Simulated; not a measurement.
## C2H4AlClO, SMILES O[CH]1[CH2][Al]1[Cl]: a rigid torsion scan, step by step

Computed with an electronic-structure code through its Python package.

Interactive session:
```pycon
>>> import warnings
>>> import dft as az
>>> from ase import Atoms
>>> warnings.simplefilter("ignore", az.DeckWarning)
>>> atoms = Atoms(["O", "C", "C", "Al", "Cl", "H", "H", "H", "H"], positions=[
...     [0.2341, 1.2467, 0.9994],
...     [-0.4064, 0.0822, 0.599],
...     [0.6049, -0.9372, 0.1506],
...     [-0.3374, -0.2037, -1.3691],
...     [-0.4245, 0.652, -3.4133],
...     [-0.5538, 1.9679, 0.9897],
...     [-1.157, -0.312, 1.2863],
...     [0.4332, -1.9625, 0.4571],
...     [1.6955, -0.5797, 0.2832],
... ])
>>> # relax first, so that the scan starts from a minimum
>>> first = (
...     az.Crystal.molecule_from_ase(atoms).calculation()
...     .basis(gaussian="def2-SVP")
...     .functional("PBE", dispersion="d4")
...     .relax(force_tolerance=0.02, max_steps=80)
... )
>>> atoms.positions = first.run().report["positions_ang"]

>>> start = atoms.get_dihedral(2, 1, 0, 5)
>>> energies = {}
>>> for turn in range(0, 360, 30):
...     turned = atoms.copy()
...     turned.set_dihedral(2, 1, 0, 5, start + turn, indices=[0, 5])
...     calculation = az.Crystal.molecule_from_ase(turned).calculation()
...     calculation = calculation.basis(gaussian="def2-SVP")
...     calculation = calculation.functional("PBE", dispersion="d4")
...     energies[round((start + turn) % 360)] = calculation.run().report["free_energy_ev"]
...
>>> floor = min(energies.values())
>>> print("dihedral C2-C1-O0-H5 (deg)   E - E(min) (kcal/mol)")
dihedral C2-C1-O0-H5 (deg)   E - E(min) (kcal/mol)
>>> for angle, e in sorted(energies.items()):
...     print(f"{angle:8d} {23.060548 * (e - floor):14.3f}  " + "#" * int(30 * (e - floor) / max(max(energies.values()) - floor, 1e-9)))
...
       3          2.663  ###########################
      33          1.582  ################
      63          1.153  ############
      93          1.616  ################
     123          1.598  ################
     153          0.620  ######
     183          0.000
     213          0.377  ###
     243          0.904  #########
     273          1.237  ############
     303          2.007  ####################
     333          2.874  ##############################
```

Notes:
- The settings weren't tested for convergence.
- The scan is rigid and the energies are electronic, in a modest basis. With rigid groups the curve can differ much from the relaxed path, the start wasn't checked as a minimum of this torsion, and equivalent turns needn't return to the same energy.
- Run time: 120 s on 1 thread of Arm Neoverse V1 (shared host), peak memory 0.22 GiB.

(Lines on the test bed's own set-up are left out of the output.)
